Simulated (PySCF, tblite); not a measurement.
# C6H14GeN2: geometry, infrared bands and NMR shifts

Wanted: the infrared bands and NMR shifts of C6H14GeN2 (`C[CH2][Ge@H]([C]#N)[CH2]CCN`), by calculation.

Programs: tblite 0.8.0 and PySCF 2.14.0, with density-fitted response routines of our own. Each step states its level of theory. These are calculated values for one molecule in the gas phase, unless marked as measured. Atoms count from 0, in the outputs and in this text.

### Step 1. The starting structure

23 atoms, charge 0, multiplicity 1; geometry from: force field or distance geometry start.

Bonds of the start (Å): C0–C1 1.50, C1–Ge2 1.96, Ge2–C3 1.89, C3–N4 1.18, Ge2–C5 1.93, C5–C6 1.48, C6–C7 1.50, C7–N8 1.42, C0–H9 1.10, C0–H10 1.12, C0–H11 1.13, C1–H12 1.12, C1–H13 1.11, Ge2–H14 1.54, C5–H15 1.14, C5–H16 1.11, C6–H17 1.14, C6–H18 1.13, C7–H19 1.13, C7–H20 1.13, N8–H21 1.04, N8–H22 1.05.

### Step 2. Optimising the geometry with GFN2-xTB

What the job is given:

```
{"job": {"kind": "relax", "xc": "GFN2-xTB", "basis": "xTB"}, "charge": 0, "multiplicity": 1}
C      3.325700     0.881400    -0.411600
C      2.293700    -0.171700    -0.670700
Ge     0.615000     0.155400     0.285600
C      1.019900     0.099100     2.133600
N      1.284400     0.034600     3.285700
C     -0.558300    -1.268200    -0.265000
C     -1.976600    -1.169300     0.152900
C     -2.716100     0.040800    -0.329800
N     -2.174700     1.289500     0.085300
H      4.299400     0.380700    -0.313300
H      3.167500     1.450300     0.535500
H      3.392300     1.583400    -1.289900
H      2.642400    -1.156600    -0.280800
H      2.070200    -0.301400    -1.748100
H      0.172600     1.577800    -0.112300
H     -0.150200    -2.199400     0.241800
H     -0.413400    -1.417200    -1.354600
H     -2.513100    -2.060700    -0.304600
H     -2.123000    -1.336100     1.263300
H     -3.759900    -0.014700     0.100000
H     -2.850900     0.025200    -1.448300
H     -2.536200     1.571000     1.022100
H     -2.515600     2.033300    -0.567000
```

Started as:

```bash
> OMP_NUM_THREADS=1 python probes_run.py task.json out
```

The driver reads the jobs from task.json and runs them one after another.

What it wrote:

```text
step      E/eV     max force
  0    -752.41028    4.626
  1    -752.21112   15.567
  2    -752.81103    2.055
  3    -752.88724    0.946
  4    -752.92493    0.395
  5    -752.97237    1.235
  6    -752.99628    0.865
  7    -753.01781    0.309
  8    -753.03651    0.535
  9    -753.06018    0.845
 10    -753.08012    0.655
 11    -753.09629    0.275
 12    -753.10925    0.441
 13    -753.12203    0.679
 14    -753.13422    0.550
 15    -753.14429    0.212
 16    -753.15223    0.217
 17    -753.15954    0.415
 18    -753.16605    0.384
 19    -753.17056    0.181
 20    -753.17327    0.106
 21    -753.17558    0.222
 22    -753.17881    0.284
 23    -753.18364    0.257
 24    -753.19000    0.261
 25    -753.19676    0.213
 26    -753.20326    0.241
 27    -753.21043    0.223
 28    -753.21892    0.333
 29    -753.22790    0.334
 30    -753.23595    0.247
 31    -753.24287    0.223
 32    -753.24876    0.164
 33    -753.25380    0.189
 34    -753.25897    0.223
 35    -753.26388    0.179
 36    -753.26775    0.148
 37    -753.26948    0.201
 38    -753.27345    0.198
 39    -753.27619    0.153
 40    -753.28115    0.149
 41    -753.28400    0.149
 42    -753.28824    0.185
 43    -753.29248    0.187
 44    -753.29846    0.210
 45    -753.30303    0.196
 46    -753.30645    0.125
 47    -753.30916    0.129
 48    -753.31199    0.132
 49    -753.31502    0.165
 50    -753.31773    0.138
 51    -753.31999    0.101
 52    -753.32213    0.105
 53    -753.32451    0.151
 54    -753.32742    0.186
 55    -753.33076    0.184
 56    -753.33499    0.214
 57    -753.34053    0.237
 58    -753.34931    0.275
 59    -753.35394    0.367
 60    -753.35884    0.144
 61    -753.36261    0.162
 62    -753.36722    0.218
 63    -753.37101    0.191
 64    -753.37357    0.108
 65    -753.37496    0.090
 66    -753.37633    0.117
 67    -753.37809    0.114
 68    -753.37996    0.095
 69    -753.38146    0.071
 70    -753.38280    0.091
 71    -753.38440    0.130
 72    -753.38627    0.141
 73    -753.38816    0.120
 74    -753.38994    0.122
 75    -753.39176    0.103
 76    -753.39360    0.118
 77    -753.39504    0.093
 78    -753.39593    0.060
 79    -753.39655    0.062
 80    -753.39716    0.075
 81    -753.39786    0.084
 82    -753.39858    0.069
 83    -753.39933    0.074
 84    -753.40008    0.075
 85    -753.40080    0.054
 86    -753.40146    0.051
 87    -753.40219    0.059
 88    -753.40312    0.076
 89    -753.40421    0.095
 90    -753.40522    0.086
 91    -753.40602    0.061
 92    -753.40670    0.074
 93    -753.40746    0.120
 94    -753.40830    0.147
 95    -753.40916    0.180
 96    -753.40981    0.106
 97    -753.41040    0.093
 98    -753.41096    0.063
 99    -753.41142    0.071
100    -753.41172    0.078
101    -753.41196    0.038
102    -753.41215    0.036
103    -753.41228    0.026
104    -753.41236    0.025
105    -753.41241    0.023
106    -753.41245    0.014
107    -753.41247    0.010
108    -753.41249    0.011
109    -753.41250    0.007
```

Step by step: (not every step is listed) (the energy doesn't fall at every step)

```
step  energy from step 0 (eV)  largest force (eV/Å)
   0                   0.0000                4.6259
   1                   0.1992               15.5669
   2                  -0.4008                2.0550
   3                  -0.4770                0.9459
   4                  -0.5147                0.3948
   5                  -0.5621                1.2346
   6                  -0.5860                0.8655
   7                  -0.6075                0.3085
   8                  -0.6262                0.5346
  17                  -0.7493                0.4148
  26                  -0.7930                0.2413
  35                  -0.8536                0.1794
  44                  -0.8882                0.2097
  53                  -0.9142                0.1508
  62                  -0.9569                0.2178
  71                  -0.9741                0.1298
  80                  -0.9869                0.0753
  89                  -0.9939                0.0950
  98                  -1.0007                0.0626
 104                  -1.0021                0.0252
 105                  -1.0021                0.0231
 106                  -1.0022                0.0140
 107                  -1.0022                0.0100
 108                  -1.0022                0.0110
 109                  -1.0022                0.0071
```

Close pairs (by a distance rule), those that changed most:

```
  bond  before (Å)  after (Å)  change (Å)
Ge2–C5       1.925      1.997      +0.072
C1–Ge2       1.959      2.004      +0.045
C5–H15       1.136      1.092      -0.044
C6–H17       1.137      1.093      -0.044
C6–H18       1.132      1.093      -0.040
 C3–N4       1.184      1.146      -0.038
 C5–C6       1.482      1.519      +0.037
C0–H11       1.126      1.089      -0.037
```

The next job starts from the end point, and lists it.

### Step 3. Vibrational analysis with GFN2-xTB

What the job is given:

```
{"job": {"kind": "ir", "xc": "GFN2-xTB", "basis": "xTB"}, "charge": 0, "multiplicity": 1}
C      3.422026     0.811432    -0.272455
C      2.411043    -0.296395    -0.538516
Ge     0.522492     0.267713    -0.173675
C      0.520459     0.681215     1.707723
N      0.518854     0.904380     2.831395
C     -0.660297    -1.287671    -0.585358
C     -2.005154    -1.297268     0.121546
C     -2.766254    -0.002091    -0.134068
N     -1.998510     1.096572     0.430719
H      4.436588     0.472476    -0.477334
H      3.370516     1.131339     0.766967
H      3.216058     1.676849    -0.900620
H      2.652242    -1.162983     0.081771
H      2.496446    -0.625457    -1.576672
H      0.280241     1.562561    -0.909695
H     -0.107055    -2.191199    -0.321356
H     -0.812259    -1.314406    -1.665407
H     -2.603313    -2.144749    -0.222296
H     -1.850939    -1.403890     1.197868
H     -3.781637    -0.073346     0.283593
H     -2.847814     0.161433    -1.211880
H     -2.048428     1.068223     1.444758
H     -2.370058     1.992245     0.133072
```

What it wrote:

```text
mode    cm-1     km/mol
  1      42.6      0.21
  2      57.3      5.21
  3      74.9      1.10
  4      89.0      1.38
  5     100.1      6.46
  6     129.2      4.00
  7     163.8     22.46
  8     224.4      0.19
  9     232.5      2.15
 10     254.2      5.77
 11     308.2      0.89
 12     323.5      1.83
 13     363.9      8.57
 14     369.3     41.07
 15     452.2     16.90
 16     483.0      1.46
 17     532.1     58.85
 18     547.2     12.33
 19     607.1    134.16
 20     662.1     41.33
 21     750.3     98.09
 22     765.8     70.41
 23     887.4     20.93
 24     917.2      4.24
 25     957.9      6.68
 26     963.9     16.69
 27    1005.9      7.79
 28    1013.1    136.69
 29    1060.3     33.07
 30    1067.7      2.74
 31    1068.9     12.95
 32    1138.1      6.61
 33    1188.5      3.67
 34    1228.9      3.73
 35    1236.5      5.01
 36    1261.6      4.49
 37    1268.0     22.45
 38    1279.6      1.18
 39    1342.3      3.78
 40    1358.6      7.35
 41    1415.8      0.49
 42    1456.2      0.29
 43    1470.0      0.20
 44    1479.8      1.44
 45    1483.9      0.81
 46    1502.8      1.36
 47    1504.7      3.21
 48    1547.4     40.13
 49    1926.8    366.19
 50    2334.0     54.80
 51    2864.3    107.46
 52    2940.9     41.42
 53    2951.7     27.58
 54    2956.7     46.12
 55    2957.8     24.94
 56    2964.7     23.04
 57    2971.3     67.69
 58    2975.6     90.03
 59    3006.5     62.05
 60    3010.8     50.44
 61    3019.9     25.72
 62    3382.7      3.69
 63    3409.7      1.07
```

The strongest bands and the atoms that carry them (share of the mass-weighted mode):

```
cm⁻¹  km/mol                                  atoms
 607   134.2                               H14 74 %
 750    98.1           H14 36 %, H12 11 %, H13 11 %
 766    70.4  H14 27 %, C5 22 %, H15 20 %, H16 16 %
1013   136.7           H22 25 %, H21 24 %, H19 12 %
1927   366.2                               H14 98 %
2864   107.5                               H19 92 %
2971    67.7           H16 49 %, H15 20 %, H17 18 %
2976    90.0                     H18 65 %, H20 17 %
```

### Step 4. Shielding tensors: PBE0/pcSseg-1

The job, as its differences from that of step 3:

```diff
@@ -1,2 +1,2 @@
-{"job": {"kind": "ir", "xc": "GFN2-xTB", "basis": "xTB"}, "charge": 0, "multiplicity": 1}
+{"job": {"kind": "nmr", "xc": "PBE0", "basis": "pcSseg-1"}, "charge": 0, "multiplicity": 1}
 C      3.422026     0.811432    -0.272455
```

Method: GIAO PBE0/pcSseg-1 NMR shielding, non-relativistic, gas phase.

What it wrote:

```text
coarse grid: 83344 points
cycle   1  E = -2422.5042910097  dE =  7.625e-02  |g| = 1.022e+00  |ddm| = 4.282e+00
cycle   2  E = -2422.3796121944  dE =  1.247e-01  |g| = 1.254e+00  |ddm| = 1.359e+00
cycle   3  E = -2422.6002958775  dE = -2.207e-01  |g| = 3.612e-01  |ddm| = 9.256e-01
cycle   4  E = -2422.6266837718  dE = -2.639e-02  |g| = 1.004e-01  |ddm| = 2.487e-01
cycle   5  E = -2422.6286029393  dE = -1.919e-03  |g| = 1.327e-02  |ddm| = 6.766e-02
cycle   6  E = -2422.6286426322  dE = -3.969e-05  |g| = 4.248e-03  |ddm| = 1.498e-02
cycle   7  E = -2422.6286460822  dE = -3.450e-06  |g| = 1.139e-03  |ddm| = 4.101e-03
final grid: 177480 points
cycle   8  E = -2422.6286234569  dE =  4.755e-08  |g| = 1.485e-03  |ddm| = 3.661e-03
cycle   9  E = -2422.6286230465  dE =  4.104e-07  |g| = 2.062e-03  |ddm| = 3.080e-03
cycle  10  E = -2422.6286239246  dE = -8.781e-07  |g| = 1.281e-04  |ddm| = 1.720e-03
cycle  11  E = -2422.6286239280  dE = -3.396e-09  |g| = 4.815e-05  |ddm| = 1.259e-04
cycle  12  E = -2422.6286239285  dE = -4.679e-10  |g| = 1.470e-05  |ddm| = 3.627e-05
converged SCF energy = -2422.6286239285

GIAO shielding tensors (ppm)
atom      isotropic    diamagn.    paramagn.     s11        s22        s33       span
  0 C      175.054     244.459     -69.405    166.640    170.012    188.511     21.871
  1 C      169.968     251.220     -81.252    160.951    166.721    182.233     21.282
  2 Ge    1432.552    2755.197   -1322.646   1345.852   1413.375   1538.429    192.577
  3 C       57.850     265.560    -207.709    -66.582    -50.465    290.598    357.179
  4 N      -82.772     340.746    -423.519   -293.935   -251.133    296.751    590.686
  5 C      169.166     251.810     -82.644    159.000    162.117    186.379     27.379
  6 C      156.380     246.970     -90.590    147.000    158.102    164.038     17.039
  7 C      138.925     243.562    -104.638    120.386    144.730    151.659     31.273
  8 N      206.583     319.376    -112.793    189.332    195.421    234.997     45.665
  9 H       30.289      25.820       4.469     24.874     27.251     38.743     13.869
 10 H       30.352      28.691       1.660     24.927     30.265     35.863     10.936
 11 H       30.746      28.642       2.105     25.925     29.279     37.036     11.111
 12 H       30.852      32.032      -1.180     25.894     30.277     36.386     10.492
 13 H       31.068      31.928      -0.860     25.353     30.688     37.164     11.811
 14 H       26.591      30.718      -4.127     19.222     23.937     36.613     17.391
 15 H       30.435      32.508      -2.074     24.798     29.934     36.573     11.775
 16 H       30.858      32.317      -1.459     25.625     29.289     37.661     12.036
 17 H       29.763      29.023       0.740     24.139     27.682     37.466     13.327
 18 H       30.055      31.500      -1.445     26.733     28.019     35.413      8.680
 19 H       28.268      27.095       1.173     22.162     26.878     35.763     13.600
 20 H       29.409      29.733      -0.324     25.576     27.440     35.211      9.635
 21 H       30.940      33.060      -2.121     26.838     27.714     38.268     11.430
 22 H       30.536      31.540      -1.004     24.090     27.762     39.755     15.665
```

Run time: 2 min. Hardware: 1 thread of Arm Neoverse N1, shared host; peak memory 1.1 GiB.

Shifts follow as δ = σ(reference) − σ, with reference shieldings (ppm) from runs at the same level and on the same kind of geometry: 1H TMS 31.72, 13C TMS 186.9, 15N NH3 267.7, 73Ge GeMe4 1331. The references are single molecules in the gas phase, so shifts against H2O, NH3, PH3, H3PO4 or CFCl3 are not on the usual liquid scales and can be off by tens of ppm. Atoms listed in one row are averaged.

```
       atoms                            environment  σ (ppm)  δ (ppm)
          C3                         nitrile carbon     57.9    129.1
          C7                    sp3 CH2 bonded to N    138.9     48.0
          C6                                sp3 CH2    156.4     30.5
          C5                   sp3 CH2 bonded to Ge    169.2     17.8
          C1                   sp3 CH2 bonded to Ge    170.0     17.0
          C0                          methyl carbon    175.1     11.9
         H14  hydrogen on a germanium bonded to 3 C    26.59     5.13
         H19     hydrogen on an sp3 CH2 bonded to N    28.27     3.45
         H20     hydrogen on an sp3 CH2 bonded to N    29.41     2.31
         H17                 hydrogen on an sp3 CH2    29.76     1.95
         H18                 hydrogen on an sp3 CH2    30.06     1.66
         H15    hydrogen on an sp3 CH2 bonded to Ge    30.43     1.28
H9, H10, H11            hydrogen on a methyl carbon    30.46     1.25
    H21, H22          hydrogen on an amine nitrogen    30.74     0.98
         H12    hydrogen on an sp3 CH2 bonded to Ge    30.85     0.86
         H16    hydrogen on an sp3 CH2 bonded to Ge    30.86     0.86
         H13    hydrogen on an sp3 CH2 bonded to Ge    31.07     0.65
         Ge2             germanium bonded to 3 C, H     1433     -102
          N4                       nitrile nitrogen    -82.8    350.5
          N8                         amine nitrogen    206.6     61.1
```

Charges from the same density, by scheme (e):

```
atoms  Mulliken    IAO  Hirshfeld  ESP fit
   C0     -0.27  -0.41      -0.12    -0.24
   C1     -0.51  -0.51      -0.15     0.02
  Ge2      0.70   0.77       0.39     0.29
   C3     -0.20  -0.12      -0.03     0.20
   N4     -0.26  -0.24      -0.23    -0.45
   C5     -0.49  -0.49      -0.14    -0.12
   C6     -0.21  -0.25      -0.07    -0.02
   C7     -0.06  -0.15      -0.02     0.12
   N8     -0.48  -0.54      -0.18    -0.65
```

Mayer bond orders: C0–C1 1.04, C1–Ge2 0.96, Ge2–C3 0.73, C3–N4 2.96, Ge2–C5 0.95, C5–C6 1.04, C6–C7 1.02, C7–N8 1.00.

### Step 5. Summary of results

| quantity | value |
| --- | --- |
| strongest single infrared mode (GFN2-xTB) | 1927 cm⁻¹, 366 km/mol |
| zero-point energy (GFN2-xTB) | 119.1 kcal/mol |
| 13C shifts against TMS (PBE0/pcSseg-1) | 129.1, 48.0, 30.5, 17.8, 17.0, 11.9 ppm |
| 1H shifts against TMS (PBE0/pcSseg-1, means over atoms taken as alike) | 5.13, 3.45, 2.31, 1.95, 1.66, 1.28, 1.25, 0.98, 0.86, 0.86, 0.65 ppm |
| 73Ge shifts against GeMe4 (PBE0/pcSseg-1) | -102 ppm |
| 15N shifts against NH3 (PBE0/pcSseg-1) | 350.5, 61.1 ppm |

Over 109 steps the energy fell by 1.002 eV; of the close pairs, Ge2–C5 changed most, 1.925 to 1.997 Å. All 63 modes are real, so the xTB geometry is a minimum. The strongest single mode, at 1927 cm⁻¹, moves mainly H14. Unscaled tight-binding wavenumbers are off by several per cent, some by more. Its intensities can rank the bands wrongly. At PBE0/pcSseg-1: The widest tensor belongs to N4: span 591 ppm, with a paramagnetic part of -424 ppm. Spin-orbit coupling is left out, which matters for shieldings and couplings at and beside the heavy atoms.
